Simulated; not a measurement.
# AlInSb2: the cost of one run

Computed with an electronic-structure code (DFT PBE, scalar-relativistic, plane waves, PAW, unless a step's input says otherwise).

**1. Starting point**

It takes space group Pmm2 (No. 25, orthorhombic). Conventional cell: a = 4.506 Å, b = 4.506 Å, c = 29.005 Å, α = 90.00°, β = 90.00°, γ = 90.00°. In (site symmetry mm2) has 2 Sb at 2.82 Å as nearest neighbours. Around Sb (site symmetry mm2) lie 2 Al at 2.70 Å and 2 In at 2.82 Å. Al (site symmetry mm2) has 4 Sb at 2.70 Å as nearest neighbours. In (site symmetry mm2) is surrounded by 4 Sb at 2.82 Å. Around Sb (site symmetry mm2) lie 2 Al at 2.70 Å.

As a file:

```cif
data_structure
_symmetry_space_group_name_H-M 'Pmm2'
_symmetry_Int_Tables_number 25
_cell_length_a 4.5062
_cell_length_b 4.5062
_cell_length_c 29.0048
_cell_angle_alpha 90.000
_cell_angle_beta 90.000
_cell_angle_gamma 90.000
_cell_volume 588.96
loop_
_atom_site_label
_atom_site_type_symbol
_atom_site_symmetry_multiplicity
_atom_site_Wyckoff_symbol
_atom_site_fract_x
_atom_site_fract_y
_atom_site_fract_z
_atom_site_occupancy
In1 In 1 d 0.50000 0.50000 0.31029 1
Sb1 Sb 1 c 0.50000 0.00000 0.36866 1
Al1 Al 1 a 0.00000 0.00000 0.41974 1
Sb2 Sb 1 b 0.00000 0.50000 0.47082 1
In2 In 1 d 0.50000 0.50000 0.52918 1
Sb3 Sb 1 c 0.50000 0.00000 0.58754 1
Al2 Al 1 a 0.00000 0.00000 0.63863 1
Sb4 Sb 1 b 0.00000 0.50000 0.68971 1
```

Slab cut from the bulk at the bulk's listed lattice constants, lower half held.

**2. Relaxing the atoms**

Contents of input.yaml:

```yaml
crystal:
  lattice:
    - [4.50616554, 0.0, 0.0]
    - [0.0, 4.50616554, 0.0]
    - [0.0, 0.0, 29.004829834]
  atoms:
    - { symbol: In, position: [0.5, 0.5, 0.3102931495] }
    - { symbol: Sb, position: [0.5, 0.0, 0.3686563997] }
    - { symbol: Al, position: [0.0, 0.0, 0.4197373898] }
    - { symbol: Sb, position: [0.0, 0.5, 0.4708183799] }
    - { symbol: In, position: [0.5, 0.5, 0.5291816201] }
    - { symbol: Sb, position: [0.5, 0.0, 0.5875448702] }
    - { symbol: Al, position: [0.0, 0.0, 0.6386258604] }
    - { symbol: Sb, position: [0.0, 0.5, 0.6897068505] }
basis:
  ecutwfc: 420.0
  fft_grid_basis: typed
kpoints:
  mp_grid: { grid: [6, 6, 1] }
hamiltonian:
  xc: pbe
scf:
  occupations: { method: gaussian, width: 0.05 }
output:
  forces: true
  eigenvalues: true
efield:
  axis: 3
  dipole_correction: true
  ramp_width: 0.04
relax:
  adjacent_minimum: "off"
  f_tol: 0.04
  max_steps: 40
  constraints: [{ sites: [0, 1, 2, 3] }]
```

Launch:

```bash
> dft run input.yaml --threads 1 --pin off --max-ram 2211MiB --backend cpu --events-out ev --progress --plain --runs-dir out
```

Q: Estimate wall time and peak memory on 1 thread of AMD EPYC 7R43 (Zen 3), shared host.

About 3 min, with a peak of 0.94 GiB.
